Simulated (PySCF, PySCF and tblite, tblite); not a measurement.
**C4H5NO3S: a path driven as rotation about a bond, and NMR exchange**

Aim: the barrier and rate of rotation about a bond in C4H5NO3S (`[H]/N=C1/C[S@@](=O)[C@H]1C(=O)O`), and what it does to NMR lines.

Computed with tblite 0.8.0 (tight binding) and PySCF 2.14.0 (DFT, with response routines of our own); each step states its level. Atoms count from 0 throughout.

### Step 1. The starting structure

14 atoms, charge 0, multiplicity 1; geometry from: force field or distance geometry start.

Bonds of the start (Å): C1–C2 1.53, C1–C5 1.51, C2–H10 1.08, C2–H11 1.10, C2–S3 1.87, C5–C6 1.53, C5–H12 1.09, C6–O7 1.22, C6–O8 1.36, N0–C1 1.29, N0–H9 1.03, O8–H13 0.98, S3–C5 1.87, S3–O4 1.50.

### Step 2. GFN2-xTB relaxation, start minimum

What the job is given:

```
{"job": {"xc": "GFN2-xTB", "basis": "xTB", "kind": "relax"}, "charge": 0, "multiplicity": 1}
N      0.209300     1.705700     1.557500
C      0.440300     0.753600     0.725100
C      1.329600    -0.477100     0.948500
S      1.579100    -0.520600    -0.907300
O      1.084000    -1.878400    -1.321700
C      0.072200     0.563000    -0.723500
C     -1.253400    -0.168700    -0.953400
O     -1.905200    -0.192900    -1.982300
O     -1.756600    -0.821300     0.133400
H     -0.400400     2.426300     1.136700
H      2.227200    -0.281700     1.515500
H      0.789700    -1.342400     1.354800
H      0.149000     1.491200    -1.288800
H     -2.565500    -1.257000    -0.216800
```

The run is started by

```bash
$ OMP_NUM_THREADS=1 python ens_run.py task.json out
```

This one command runs the whole study; its stages follow in the order run.

The program printed:

```text
step      E/eV     max force
  0    -800.53591    3.492
  1    -800.72226    2.509
  2    -800.81162    0.940
  3    -800.84940    0.885
  4    -800.88983    0.588
  5    -800.90743    0.318
  6    -800.91720    0.340
  7    -800.92401    0.267
  8    -800.92851    0.149
  9    -800.93168    0.123
 10    -800.93362    0.145
 11    -800.93609    0.159
 12    -800.93831    0.129
 13    -800.94019    0.128
 14    -800.94160    0.116
 15    -800.94301    0.099
 16    -800.94465    0.125
 17    -800.94634    0.123
 18    -800.94755    0.086
 19    -800.94824    0.065
 20    -800.94874    0.066
 21    -800.94945    0.072
 22    -800.95058    0.098
 23    -800.95212    0.137
 24    -800.95373    0.119
 25    -800.95518    0.088
 26    -800.95662    0.111
 27    -800.95827    0.130
 28    -800.96018    0.160
 29    -800.96215    0.131
 30    -800.96381    0.078
 31    -800.96495    0.085
 32    -800.96568    0.064
 33    -800.96619    0.053
 34    -800.96663    0.048
 35    -800.96715    0.074
 36    -800.96769    0.087
 37    -800.96825    0.091
 38    -800.96878    0.065
 39    -800.96936    0.067
 40    -800.96987    0.090
 41    -800.97067    0.089
 42    -800.97132    0.069
 43    -800.97189    0.076
 44    -800.97246    0.072
 45    -800.97307    0.071
 46    -800.97360    0.072
 47    -800.97398    0.095
 48    -800.97436    0.052
 49    -800.97474    0.051
 50    -800.97497    0.038
 51    -800.97515    0.030
 52    -800.97526    0.030
 53    -800.97536    0.028
 54    -800.97546    0.029
 55    -800.97554    0.029
 56    -800.97560    0.025
 57    -800.97565    0.019
 58    -800.97570    0.020
 59    -800.97573    0.016
 60    -800.97575    0.013
 61    -800.97576    0.013
 62    -800.97578    0.013
 63    -800.97580    0.016
 64    -800.97582    0.013
 65    -800.97585    0.014
 66    -800.97587    0.017
 67    -800.97591    0.025
 68    -800.97597    0.033
 69    -800.97605    0.034
 70    -800.97613    0.025
 71    -800.97619    0.028
 72    -800.97623    0.021
 73    -800.97627    0.017
 74    -800.97630    0.017
 75    -800.97634    0.020
 76    -800.97637    0.017
 77    -800.97638    0.013
 78    -800.97639    0.007
 79    -800.97639    0.007
 80    -800.97640    0.009
 81    -800.97641    0.010
 82    -800.97642    0.010
 83    -800.97642    0.008
 84    -800.97643    0.010
 85    -800.97644    0.013
 86    -800.97646    0.012
 87    -800.97647    0.007
 88    -800.97647    0.006
 89    -800.97648    0.007
 90    -800.97648    0.008
 91    -800.97649    0.011
 92    -800.97650    0.010
 93    -800.97651    0.007
 94    -800.97651    0.006
 95    -800.97652    0.006
 96    -800.97652    0.005
 97    -800.97652    0.005
 98    -800.97652    0.004
 99    -800.97653    0.004
100    -800.97653    0.003
```

Relaxing gained 0.441 eV and moved the atoms by 0.22 Å on average (rms).

### Step 3. Relaxed scan, rotation

What the job is given:

```
{"job": {"xc": "GFN2-xTB", "basis": "xTB", "coordinate": [["t", [5, 6, 8, 13], 0.5], ["t", [7, 6, 8, 13], 0.5]], "kind": "drive"}, "charge": 0, "multiplicity": 1}
N      0.256355     1.752064     1.510489
C      0.428082     0.796985     0.727701
C      1.252994    -0.417943     0.971350
S      1.477466    -0.662254    -0.868208
O      0.990815    -1.974708    -1.243712
C      0.042915     0.580017    -0.724277
C     -1.271790    -0.097877    -0.946806
O     -2.044640     0.193778    -1.818537
O     -1.485084    -1.076559    -0.064375
H     -0.295383     2.532070     1.164410
H      2.150393    -0.270082     1.564079
H      0.668669    -1.249050     1.359259
H      0.130852     1.446563    -1.379153
H     -2.302322    -1.553477    -0.274387
```

The program printed:

```text
point  coordinate     E/eV
  0    -70.600     -800.94674
  1    -56.000     -800.86811
  2    -41.000     -800.76377
  3    -25.800     -800.66624
  4    -10.300     -800.61119
  5      5.300     -800.62477
  6     20.700     -800.69837
  7     35.700     -800.79026
  8     50.400     -800.86700
  9     65.200     -800.91389
 10     79.900     -800.93072
 11     94.700     -800.92165
```

The highest point is number 4, 7.7 kcal/mol above the first.

### Step 4. Nudged elastic band, leg 1

Changed since step 3:

```diff
@@ -1,2 +1,2 @@
-{"job": {"xc": "GFN2-xTB", "basis": "xTB", "coordinate": [["t", [5, 6, 8, 13], 0.5], ["t", [7, 6, 8, 13], 0.5]], "kind": "drive"}, "charge": 0, "multiplicity": 1}
+{"job": {"xc": "GFN2-xTB", "basis": "xTB", "kind": "neb"}, "charge": 0, "multiplicity": 1}
 N      0.256355     1.752064     1.510489
```

The program printed:

```text
image   E - E0 / eV
  0       0.0000
  1       0.0905
  2       0.3682
  3       0.2809
  4       0.1133
  5       0.0552
  6       0.0441
```

The highest point is number 2, 8.5 kcal/mol above the first.

### Step 5. Saddle search, leg 1

What the job is given:

```
{"job": {"xc": "GFN2-xTB", "basis": "xTB", "kind": "saddle"}, "charge": 0, "multiplicity": 1}
N      0.291015     1.787455     1.500497
C      0.423337     0.824000     0.723604
C      1.193293    -0.427296     0.978754
S      1.294401    -0.784018    -0.847669
O      0.616356    -2.049497    -1.112249
C      0.009313     0.602586    -0.720185
C     -1.357235     0.006225    -0.922904
O     -2.130254     0.404401    -1.742472
O     -1.605242    -1.024856    -0.080368
H     -0.241151     2.583311     1.160905
H      2.139169    -0.297818     1.496050
H      0.594678    -1.195070     1.464253
H      0.168603     1.444468    -1.393833
H     -1.396283    -1.873891    -0.504384
```

The program printed:

```text
step      E/eV     max force
  0    -800.60830   0.0563
  1    -800.60966   0.0779
  2    -800.60984   0.0124
  3    -800.60987   0.0014
lowest wavenumbers (cm-1): -567.4 71.2 96.1 152.2 200.5 269.9
```

Point group C1; 1 imaginary mode, 567i cm⁻¹, carried by H13. Steps downhill from it reached both ends.

### Step 6. Shieldings, start: revPBE/pcSseg-1 in acetone

What the job is given:

```
{"job": {"kind": "nmr", "xc": "revPBE", "basis": "pcSseg-1", "solvent": "acetone", "pop": false}, "charge": 0, "multiplicity": 1}
N      0.256355     1.752064     1.510489
C      0.428082     0.796985     0.727701
C      1.252994    -0.417943     0.971350
S      1.477466    -0.662254    -0.868208
O      0.990815    -1.974708    -1.243712
C      0.042915     0.580017    -0.724277
C     -1.271790    -0.097877    -0.946806
O     -2.044640     0.193778    -1.818537
O     -1.485084    -1.076559    -0.064375
H     -0.295383     2.532070     1.164410
H      2.150393    -0.270082     1.564079
H      0.668669    -1.249050     1.359259
H      0.130852     1.446563    -1.379153
H     -2.302322    -1.553477    -0.274387
```

The program printed:

```text
coarse grid: 13392 points
cycle   1  E = -833.2922283728  dE =  1.866e+00  |g| = 1.386e+00  |ddm| = 3.872e+00
cycle   2  E = -830.6716289985  dE =  2.621e+00  |g| = 3.692e+00  |ddm| = 5.514e+00
cycle   3  E = -833.4948915487  dE = -2.823e+00  |g| = 7.979e-01  |ddm| = 5.109e+00
cycle   4  E = -833.6335936003  dE = -1.387e-01  |g| = 2.169e-01  |ddm| = 9.788e-01
cycle   5  E = -833.6413181974  dE = -7.725e-03  |g| = 8.802e-02  |ddm| = 2.342e-01
cycle   6  E = -833.6426725222  dE = -1.354e-03  |g| = 3.838e-02  |ddm| = 9.451e-02
cycle   7  E = -833.6429474252  dE = -2.749e-04  |g| = 1.480e-02  |ddm| = 3.627e-02
cycle   8  E = -833.6429864590  dE = -3.903e-05  |g| = 5.143e-03  |ddm| = 1.262e-02
cycle   9  E = -833.6429919922  dE = -5.533e-06  |g| = 1.674e-03  |ddm| = 6.010e-03
final grid: 128056 points
cycle  10  E = -833.7527092647  dE =  3.609e-05  |g| = 2.657e-02  |ddm| = 4.735e-02
cycle  11  E = -833.7518640764  dE =  8.452e-04  |g| = 6.969e-02  |ddm| = 8.781e-02
cycle  12  E = -833.7528326660  dE = -9.686e-04  |g| = 9.153e-03  |ddm| = 6.883e-02
cycle  13  E = -833.7528486743  dE = -1.601e-05  |g| = 1.084e-03  |ddm| = 7.385e-03
cycle  14  E = -833.7528488208  dE = -1.465e-07  |g| = 6.840e-04  |ddm| = 1.139e-03
cycle  15  E = -833.7528489264  dE = -1.056e-07  |g| = 1.451e-04  |ddm| = 6.060e-04
cycle  16  E = -833.7528489305  dE = -4.089e-09  |g| = 4.899e-05  |ddm| = 1.620e-04
cycle  17  E = -833.7528489310  dE = -4.948e-10  |g| = 1.391e-05  |ddm| = 4.990e-05
converged SCF energy = -833.7528489310

GIAO shielding tensors (ppm)
atom      isotropic    diamagn.    paramagn.     s11        s22        s33       span
  0 N      -60.739     322.802    -383.541   -337.951    -65.027    220.762    558.713
  1 C       21.325     252.448    -231.123    -78.384     13.961    128.399    206.783
  2 C      106.032     254.428    -148.397     75.478     96.887    145.729     70.251
  3 S      177.319    1051.308    -873.988    -76.914     83.490    525.382    602.296
  4 O      243.919     396.958    -153.039     48.621    244.348    438.788    390.167
  5 C       97.418     258.436    -161.018     76.646     98.669    116.940     40.294
  6 C       20.815     246.990    -226.175    -72.349     61.313     73.480    145.829
  7 O      -97.074     401.658    -498.733   -312.945   -201.727    223.449    536.395
  8 O      110.581     393.797    -283.216    -43.103    157.920    216.925    260.028
  9 H       20.956      33.192     -12.236     13.368     24.062     25.439     12.071
 10 H       27.281      28.490      -1.209     25.091     26.260     30.493      5.402
 11 H       26.957      29.408      -2.450     24.560     26.278     30.034      5.474
 12 H       26.968      32.568      -5.601     25.562     26.552     28.789      3.227
 13 H       24.344      29.878      -5.534     18.410     22.085     32.537     14.127
```

Wall time 18 s (1 thread of Arm Neoverse V2, shared host); peak memory 0.75 GiB.

In short: HOMO -5.88 eV, LUMO -1.91 eV; dipole 2.11 D.

### Step 7. Shieldings, saddle of leg 1: revPBE/pcSseg-1 in acetone

What the job is given:

```
{"job": {"kind": "nmr", "xc": "revPBE", "basis": "pcSseg-1", "solvent": "acetone", "pop": false}, "charge": 0, "multiplicity": 1}
N      0.333771     1.816518     1.485806
C      0.424702     0.834814     0.724931
C      1.164470    -0.431972     0.987706
S      1.302386    -0.760147    -0.842176
O      0.650165    -2.030604    -1.143037
C     -0.003405     0.606893    -0.713387
C     -1.362086    -0.010690    -0.906022
O     -2.155015     0.388588    -1.706744
O     -1.579219    -1.062862    -0.081397
H     -0.173138     2.624052     1.135871
H      2.096013    -0.330384     1.535794
H      0.535442    -1.195315     1.441210
H      0.133183     1.450056    -1.389952
H     -1.367268    -1.898947    -0.528602
```

The program printed:

```text
coarse grid: 13392 points
cycle   1  E = -833.2721953316  dE =  1.869e+00  |g| = 1.398e+00  |ddm| = 3.846e+00
cycle   2  E = -830.6822427679  dE =  2.590e+00  |g| = 3.713e+00  |ddm| = 5.217e+00
cycle   3  E = -833.4945252051  dE = -2.812e+00  |g| = 7.530e-01  |ddm| = 4.776e+00
cycle   4  E = -833.6171550458  dE = -1.226e-01  |g| = 2.333e-01  |ddm| = 9.366e-01
cycle   5  E = -833.6254492295  dE = -8.294e-03  |g| = 1.170e-01  |ddm| = 2.659e-01
cycle   6  E = -833.6277653080  dE = -2.316e-03  |g| = 4.948e-02  |ddm| = 1.178e-01
cycle   7  E = -833.6282171341  dE = -4.518e-04  |g| = 1.385e-02  |ddm| = 4.310e-02
cycle   8  E = -833.6282497417  dE = -3.261e-05  |g| = 4.785e-03  |ddm| = 1.202e-02
cycle   9  E = -833.6282544796  dE = -4.738e-06  |g| = 1.553e-03  |ddm| = 5.599e-03
final grid: 128056 points
cycle  10  E = -833.7383058441  dE =  3.705e-05  |g| = 2.686e-02  |ddm| = 5.123e-02
cycle  11  E = -833.7374198481  dE =  8.860e-04  |g| = 7.116e-02  |ddm| = 8.562e-02
cycle  12  E = -833.7384347561  dE = -1.015e-03  |g| = 8.660e-03  |ddm| = 6.608e-02
cycle  13  E = -833.7384491465  dE = -1.439e-05  |g| = 1.048e-03  |ddm| = 7.131e-03
cycle  14  E = -833.7384492799  dE = -1.335e-07  |g| = 6.810e-04  |ddm| = 1.101e-03
cycle  15  E = -833.7384493841  dE = -1.041e-07  |g| = 1.270e-04  |ddm| = 5.902e-04
cycle  16  E = -833.7384493871  dE = -3.029e-09  |g| = 4.652e-05  |ddm| = 1.493e-04
cycle  17  E = -833.7384493875  dE = -4.336e-10  |g| = 1.407e-05  |ddm| = 4.848e-05
converged SCF energy = -833.7384493875

GIAO shielding tensors (ppm)
atom      isotropic    diamagn.    paramagn.     s11        s22        s33       span
  0 N      -61.622     322.531    -384.153   -341.563    -64.245    220.941    562.503
  1 C       23.623     252.518    -228.895    -75.465     18.190    128.144    203.609
  2 C      106.460     254.756    -148.295     75.513     97.426    146.441     70.928
  3 S      205.455    1052.094    -846.639    -40.335    134.107    522.594    562.929
  4 O      254.421     398.347    -143.926     78.257    255.371    429.635    351.378
  5 C       90.632     259.848    -169.216     72.501     90.234    109.160     36.659
  6 C       15.800     247.450    -231.649    -79.530     61.433     65.498    145.028
  7 O     -169.642     401.190    -570.832   -442.044   -289.430    222.549    664.593
  8 O      145.958     396.988    -251.029     51.516    179.379    206.981    155.465
  9 H       20.840      33.107     -12.267     13.257     23.917     25.346     12.090
 10 H       27.310      28.675      -1.365     24.935     26.202     30.792      5.857
 11 H       26.966      29.658      -2.692     24.371     26.253     30.275      5.903
 12 H       26.604      33.146      -6.542     25.205     26.206     28.403      3.198
 13 H       26.784      31.241      -4.457     19.770     24.896     35.686     15.916
```

Wall time 18 s (1 thread of Arm Neoverse V2, shared host); peak memory 0.76 GiB.

Key values: HOMO -6.06 eV, LUMO -2.24 eV; dipole 3.27 D.

### Step 8. Shieldings, end: revPBE/pcSseg-1 in acetone

What the job is given:

```
{"job": {"kind": "nmr", "xc": "revPBE", "basis": "pcSseg-1", "solvent": "acetone", "pop": false}, "charge": 0, "multiplicity": 1}
N      0.129912     1.750519     1.404316
C      0.408179     0.784335     0.673636
C      1.281188    -0.381201     1.017935
S      1.292982    -0.968665    -0.748228
O      0.539737    -2.236286    -0.800244
C      0.049348     0.424767    -0.763448
C     -1.448771     0.108532    -0.889429
O     -2.220808     1.014884    -1.028579
O     -1.811676    -1.148531    -0.777748
H     -0.486815     2.456932     1.014089
H      2.254673    -0.122162     1.424431
H      0.795406    -1.111538     1.662337
H      0.292242     1.210895    -1.478840
H     -1.042761    -1.783579    -0.762354
```

The program printed:

```text
coarse grid: 13392 points
cycle   1  E = -833.3078707283  dE =  1.852e+00  |g| = 1.372e+00  |ddm| = 3.825e+00
cycle   2  E = -830.7724438848  dE =  2.535e+00  |g| = 3.685e+00  |ddm| = 5.088e+00
cycle   3  E = -833.5375404881  dE = -2.765e+00  |g| = 6.980e-01  |ddm| = 4.654e+00
cycle   4  E = -833.6365200125  dE = -9.898e-02  |g| = 2.598e-01  |ddm| = 7.772e-01
cycle   5  E = -833.6470926019  dE = -1.057e-02  |g| = 1.061e-01  |ddm| = 2.337e-01
cycle   6  E = -833.6492455158  dE = -2.153e-03  |g| = 3.836e-02  |ddm| = 1.146e-01
cycle   7  E = -833.6495143314  dE = -2.688e-04  |g| = 1.600e-02  |ddm| = 4.227e-02
cycle   8  E = -833.6495584551  dE = -4.412e-05  |g| = 5.705e-03  |ddm| = 1.606e-02
cycle   9  E = -833.6495647100  dE = -6.255e-06  |g| = 1.186e-03  |ddm| = 5.201e-03
final grid: 128056 points
cycle  10  E = -833.7586703846  dE =  1.111e-05  |g| = 2.441e-02  |ddm| = 4.894e-02
cycle  11  E = -833.7580632952  dE =  6.071e-04  |g| = 5.979e-02  |ddm| = 7.011e-02
cycle  12  E = -833.7587751281  dE = -7.118e-04  |g| = 7.981e-03  |ddm| = 5.325e-02
cycle  13  E = -833.7587874119  dE = -1.228e-05  |g| = 1.068e-03  |ddm| = 6.238e-03
cycle  14  E = -833.7587875763  dE = -1.644e-07  |g| = 6.018e-04  |ddm| = 1.101e-03
cycle  15  E = -833.7587876526  dE = -7.635e-08  |g| = 1.491e-04  |ddm| = 5.188e-04
cycle  16  E = -833.7587876566  dE = -3.982e-09  |g| = 4.716e-05  |ddm| = 1.603e-04
cycle  17  E = -833.7587876571  dE = -4.818e-10  |g| = 1.234e-05  |ddm| = 5.456e-05
converged SCF energy = -833.7587876571

GIAO shielding tensors (ppm)
atom      isotropic    diamagn.    paramagn.     s11        s22        s33       span
  0 N      -66.123     323.902    -390.025   -350.052    -64.912    216.594    566.647
  1 C       19.388     254.267    -234.879    -79.080     22.430    114.813    193.892
  2 C      106.200     255.808    -149.608     70.550     98.166    149.882     79.332
  3 S      205.994    1052.618    -846.623     -0.877    108.340    510.520    511.397
  4 O      299.337     398.993     -99.656    109.226    305.541    483.242    374.016
  5 C      108.396     261.740    -153.344     87.189    118.251    119.746     32.557
  6 C       20.239     248.711    -228.472    -65.701     62.929     63.490    129.191
  7 O      -89.972     402.747    -492.718   -301.786   -131.389    163.260    465.046
  8 O       87.986     394.050    -306.064    -77.690    137.219    204.428    282.118
  9 H       20.425      33.948     -13.523     12.635     22.878     25.764     13.128
 10 H       26.939      28.690      -1.751     24.405     25.960     30.451      6.046
 11 H       27.349      29.818      -2.469     25.118     26.148     30.780      5.662
 12 H       27.079      32.445      -5.366     24.247     27.475     29.515      5.268
 13 H       19.927      31.109     -11.182      9.960     17.436     32.385     22.425
```

Wall time 17 s (1 thread of Arm Neoverse V2, shared host); peak memory 0.76 GiB.

In short: HOMO -6.28 eV, LUMO -1.97 eV; dipole 4.89 D.

(Part 1 of 2 ends here.)
